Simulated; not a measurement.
# BHLYP/def2-SVP (core potential) run of CH2FNOSn (SMILES O=C=[N][SnH2][F])

Aim: the vertical singlet–triplet gap of CH2FNOSn at BHLYP/def2-SVP (core potential), from 2 runs. 

The results are computed with an electronic-structure code.

143 further runs of the same task are left out: 2 that didn't finish, 141 set aside as unsound or not needed.

**1. The molecule**

The species is CH2FNOSn (7 atoms), meant as a singlet with charge 0. SMILES: `O=C=[N][SnH2][F]`. The shape is that of a PBE0-D4/def2-TZVP optimisation. This is one conformer, not always the lowest.

Bond lengths: O1–C2 1.165 Å, C2–N3 1.203 Å, N3–Sn4 2.002 Å, Sn4–F5 1.915 Å, Sn4–H6 1.690 Å, Sn4–H7 1.694 Å. Angles: O1–C2–N3 176.3°, C2–N3–Sn4 138.7°, N3–Sn4–F5 104.6°, N3–Sn4–H6 107.3°, N3–Sn4–H7 109.3°, F5–Sn4–H6 107.1°, F5–Sn4–H7 106.4°, H6–Sn4–H7 120.9°.

**2. The energy at BHLYP/def2-SVP (core potential)**

File run.yaml:

```yaml
crystal:
  periodic: [false, false, false]
  atoms:
    - {symbol: O, position_ang: [-0.221700, -2.869300, -0.931600]}
    - {symbol: C, position_ang: [-0.121500, -1.906800, -0.283800]}
    - {symbol: N, position_ang: [-0.020900, -0.958200, 0.449400]}
    - {symbol: Sn, position_ang: [0.157400, 1.031600, 0.318500]}
    - {symbol: F, position_ang: [-0.877100, 1.510000, -1.220100]}
    - {symbol: H, position_ang: [-0.618600, 1.696100, 1.665200]}
    - {symbol: H, position_ang: [1.763800, 1.428500, -0.043200]}
basis:
  gaussian: {orbitals: def2-SVP}
accuracy: high
hamiltonian: {xc: {name: BHLYP}}
output: {orbitals: {seedname: orbitals}}
total_charge: 0
```

Launch:

```console
$ dft run run.yaml --threads 1 --pin off --max-ram 3480MiB --events-out events.jsonl --progress --plain --runs-dir runs
```

The log of the run:

```text
Warning: RAYON_NUM_THREADS=1 ignored (pool sized by the plan → 1); use --threads N
Functional definition: BHLYP
  name "BHLYP"
  parameter a = 0.5
  exchange = (1 - a)*b88_x + a*exact_x
  correlation = lyp_c
2102 factors; integrals over basis functions are off by at most 3.3e-9 eV
mean field evaluation 1: about -13138.6138 eV, gradient 5.4e1 eV
mean field evaluation 2: about -13136.9786 eV, gradient 6.4e1 eV
mean field evaluation 4: about -13143.8142 eV, gradient 2.0e0 eV
mean field evaluation 8: about -13144.2110 eV, gradient 3.9e-1 eV
mean field evaluation 16: about -13144.2114 eV, gradient 6.1e-5 eV
mean field -13144.21139190 eV, -483.0408591859 hartree, gradient 3.4e-8 eV, S^2 0.000000; 0 other end points of the search recorded, 0 dependent functions left out
reference -13144.21141850 eV, -483.0408601633 hartree; 27, 27 occupied and 65, 65 virtual orbitals, 2102 factors
Total energy: -13144.21141850 eV, -483.0408601633 hartree
```

Wall time 11 s (1 thread of Arm Neoverse V2, shared host); peak memory 0.33 GiB.

**3. The triplet at the same level**

File input.yaml:

```yaml
crystal:
  periodic: [false, false, false]
  atoms:
    - symbol: O
      position_ang: [-0.221700, -2.869300, -0.931600]
    - symbol: C
      position_ang: [-0.121500, -1.906800, -0.283800]
    - symbol: N
      position_ang: [-0.020900, -0.958200, 0.449400]
    - symbol: Sn
      position_ang: [0.157400, 1.031600, 0.318500]
    - symbol: F
      position_ang: [-0.877100, 1.510000, -1.220100]
    - symbol: H
      position_ang: [-0.618600, 1.696100, 1.665200]
    - symbol: H
      position_ang: [1.763800, 1.428500, -0.043200]
basis:
  gaussian: {orbitals: def2-SVP}
magnetization: {spin_polarized: true, initial_magnetization: 2}
hamiltonian: {xc: {name: BHLYP}}
accuracy: high
output: {orbitals: {seedname: orbitals}}
```

Launch:

```console
$ dft run input.yaml --threads 1 --pin off --max-ram 3480MiB --events-out events.jsonl --progress --plain --runs-dir runs
```

The log of the run:

```text
Warning: RAYON_NUM_THREADS=1 ignored (pool sized by the plan → 1); use --threads N
[... 5 set-up lines as earlier in the session ...]
2102 factors; integrals over basis functions are off by at most 3.3e-9 eV
mean field evaluation 1: about -13130.5567 eV, gradient 3.9e1 eV
mean field evaluation 2: about -13122.5620 eV, gradient 5.8e1 eV
mean field evaluation 4: about -13137.2360 eV, gradient 5.1e0 eV
mean field evaluation 8: about -13137.5671 eV, gradient 1.1e0 eV
mean field evaluation 16: about -13137.8831 eV, gradient 6.8e-1 eV
mean field evaluation 32: about -13137.8333 eV, gradient 3.7e-1 eV
mean field -13137.89242403 eV, -482.8086413999 hartree, gradient 3.3e-8 eV, S^2 2.027110; 6 other end points of the search recorded, 0 dependent functions left out
reference -13137.89245126 eV, -482.8086424006 hartree; 28, 26 occupied and 64, 66 virtual orbitals, 2102 factors
Total energy: -13137.89245126 eV, -482.8086424006 hartree
```

Run time: 36 s. Hardware: 1 thread of Arm Neoverse V2, shared host; peak memory 0.52 GiB.

**4. Results**

Level: BHLYP/def2-SVP (core potential).

| quantity | value |
| --- | --- |
| singlet: total energy | -483.04086 Eh |
| singlet: HOMO energy | -9.82 eV |
| singlet: LUMO energy | 0.16 eV |
| singlet: HOMO–LUMO gap | 9.98 eV |
| triplet: total energy | -482.80864 Eh |
| triplet: HOMO energy (highest over α and β) | -3.38 eV |
| triplet: ⟨S²⟩ | 2.027 |
| vertical energy of the triplet above the singlet | 6.319 eV |

In words: At this shape the triplet lies 6.32 eV (610 kJ/mol) above the singlet.
